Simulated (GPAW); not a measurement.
A run of GPAW 26.7.0:

Contents of run.py:

```python
import numpy as np
from ase import Atoms
from ase.calculators.mixing import SumCalculator
from ase.dft.bandgap import bandgap
from ase.io import write
from dftd3.ase import DFTD3
from gpaw import GPAW, PW

atoms = Atoms(['Sn', 'Sn', 'Sn', 'Sn', 'Sn', 'Sn', 'Sn', 'Sn', 'Sn', 'Sn', 'Sn', 'Sn', 'O', 'O', 'O'],
              cell=[[9.1799430761, 0.0, 0.0],
                    [0.0, 6.4912, 0.0],
                    [0.0, 0.0, 23.561971538]],
              scaled_positions=[[0.25, 0.0, 0.266106764],
                                [0.75, 0.0, 0.266106764],
                                [0.5, 0.25, 0.266106764],
                                [0.0, 0.25, 0.266106764],
                                [0.5, 0.5, 0.3635088751],
                                [0.0, 0.5, 0.3635088751],
                                [0.75, 0.75, 0.3635088751],
                                [0.25, 0.75, 0.3635088751],
                                [0.75, 0.0, 0.4609109862],
                                [0.25, 0.0, 0.4609109862],
                                [0.0, 0.25, 0.4609109862],
                                [0.5, 0.25, 0.4609109862],
                                [0.5, 0.25, 0.6926403214],
                                [0.4682889486, 0.454196976, 0.6964260827],
                                [0.5249906112, 0.5602138008, 0.733893236]],
              pbc=True)
atoms.pbc = (True, True, False)

calc = GPAW(mode=PW(600),
            xc='PBE',
            kpts={'size': (2, 3, 1), 'gamma': True},
            occupations={'name': 'fermi-dirac', 'width': 0.05},
            nbands=136,
            convergence={'density': 1e-05, 'energy': 1e-05},
            maxiter=150,
            poissonsolver={'dipolelayer': 'xy'},
            txt='gpaw.txt')
atoms.calc = SumCalculator([calc, DFTD3(method='pbe', damping='d3bj')])
energy = atoms.get_potential_energy()
forces = atoms.get_forces()
calc.write('gs.gpw')
write('result.traj', atoms)
print(f'Energy: {energy:.6f} eV')
print('Forces (eV/A):')
print(forces.round(4))
print('Fermi level:', round(calc.get_fermi_level(), 4), 'eV')
print(f'Gap: {bandgap(calc)[0]:.4f} eV, direct: {bandgap(calc, direct=True)[0]:.4f} eV')

v = calc.get_electrostatic_potential().mean(axis=(0, 1))
z = np.arange(len(v)) * atoms.cell[2, 2] / len(v)
ef = calc.get_fermi_level()
np.savetxt('planar.dat', np.c_[z, v], fmt='%.4f')
below, above = np.interp([1.5, atoms.cell[2, 2] - 1.5], z, v) - ef
print(f'Work functions: bottom {below:.4f} eV, top {above:.4f} eV')
print('Dipole moment:', *calc.get_dipole_moment().round(5), 'e A')
```

Potentials or basis: GPAW PAW data sets (gpaw-data 1.2.1), pw.

Launch:

```sh
$ OMP_NUM_THREADS=1 python run.py
```

Hardware: 1 thread of Intel(R) Xeon(R) 6975P-C (Granite Rapids), with other jobs on the host.

Q: How long does it take, and how much memory?

A: It took 15 min on 1 thread of Intel(R) Xeon(R) 6975P-C (Granite Rapids) (shared host), peak memory 1.4 GiB. Counts: scf iterations 27, plane waves 46888, bands 136, k points 4.
